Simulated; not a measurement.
# GePd: the cost of one run

Program: an electronic-structure code. Level of theory: DFT PBE, scalar-relativistic, plane waves, PAW, unless a step names another level. These are calculated values, not measurements.

15 further runs of the same task are left out: 1 that didn't finish, 14 set aside as unsound or not needed.

### 1 What the formula suggests

Pauling electronegativities: Ge 2.01, Pd 2.20 (spread 0.19). No set of common oxidation states balances it. Tabulated atomic sizes suggest about 16 Å³/atom. 32 candidates were drawn, by swapping species into database cells of other compounds, at random by space group and Wyckoff sites, or by hand, as the table says:

```csv
name,made from,space group no.,Wyckoff sites,atoms (primitive cell),V (Å³/atom)
c01,database cell of ZnAg,65,Ge 2c; Pd 2a,2,15.4
c02,random,191,Ge 1b; Pd 1a,2,16.5
c03,database cell of SnBi,65,Ge 2a; Pd 2c,2,17.4
c04,database cell of ErHg,221,Ge 1b; Pd 1a,2,16.0
c05,built by hand: FeSi (B20),198,Ge 4a; Pd 4a,8,16.3
c06,database cell of MnAs,194,Ge 2a; Pd 2c,4,15.7
c07,built by hand: CoSn (B35),191,"Ge 2d, 1a; Pd 3f",6,16.3
c08,random,212,Ge 4a; Pd 4b,8,18.5
c09,database cell of ZrCd,129,Ge 2c; Pd 2c,4,18.2
c10,random,183,Ge 1a; Pd 1a,2,17.2
c11,database cell of TiAg,123,Ge 1d; Pd 1a,2,16.9
c12,built by hand: MnP,62,Ge 4c; Pd 4c,8,16.3
c13,database cell of SiOs,198,Ge 4a; Pd 4a,8,15.0
c14,random,216,Ge 16e; Pd 16e,8,18.3
c15,built by hand: FeB (B27),62,Ge 4c; Pd 4c,8,16.3
c16,random,139,Ge 2a; Pd 2b,2,19.6
c17,database cell of HgS,216,Ge 4a; Pd 4d,2,16.9
c18,random,47,Ge 1h; Pd 1a,2,20.5
c19,database cell of TaRu,123,Ge 1a; Pd 1d,2,17.9
c20,database cell of TbCd,221,Ge 1a; Pd 1b,2,17.8
c21,random,227,Ge 16c; Pd 16d,8,18.3
c22,random,191,Ge 2e; Pd 2d,4,17.3
c23,database cell of FeIr,166,Ge 3b; Pd 3a,2,18.1
c24,random,221,Ge 3c; Pd 3d,6,20.8
c25,random,123,"Ge 4n; Pd 2g, 2e",8,19.8
c26,random,139,"Ge 2a, 4d; Pd 4c, 2b",6,16.3
c27,built by hand: NiAs,194,Ge 2c; Pd 2a,4,16.3
c28,database cell of InSb,216,Ge 4c; Pd 4a,2,20.9
c29,database cell of TiNi,51,Ge 2f; Pd 2e,4,18.8
c30,built by hand: CsCl (B2),221,Ge 1b; Pd 1a,2,16.3
c31,database cell of HBr,69,Ge 4b; Pd 4a,2,19.3
c32,random,225,Ge 4a; Pd 4b,2,18.0
```

### 2 Screening run of c02

File input.yaml:

```yaml
crystal:
  lattice:
    - [2.85599672, 0.0, 0.0]
    - [-1.42799836, 2.47336571, 0.0]
    - [0.0, 0.0, 4.66092596]
  atoms:
    - { symbol: Ge, position: [0.0, 0.0, 0.5] }
    - { symbol: Pd, position: [0.0, 0.0, 0.0] }
basis:
  ecutwfc: 420
kpoints:
  mp_grid: { grid: [8, 8, 4] }
hamiltonian:
  xc: pbe
scf:
  occupations: { method: gaussian, width: 0.2 }
  lower_state_search: "off"
output:
  forces: true
  stress: true
  eigenvalues: true
relax:
  adjacent_minimum: "off"
  f_tol: 0.08
  max_steps: 16
  cell: { stress_tol: 0.8 }
```

On the command line:

```sh
$ dft run input.yaml --threads 1 --pin off --max-ram 2560MiB --backend cpu --events-out ev --progress --plain --runs-dir out
```

Q: Estimate wall time and peak memory on 1 thread of Arm Neoverse V1, shared host.

About 8.6 s, with a peak of 0.3 GiB.
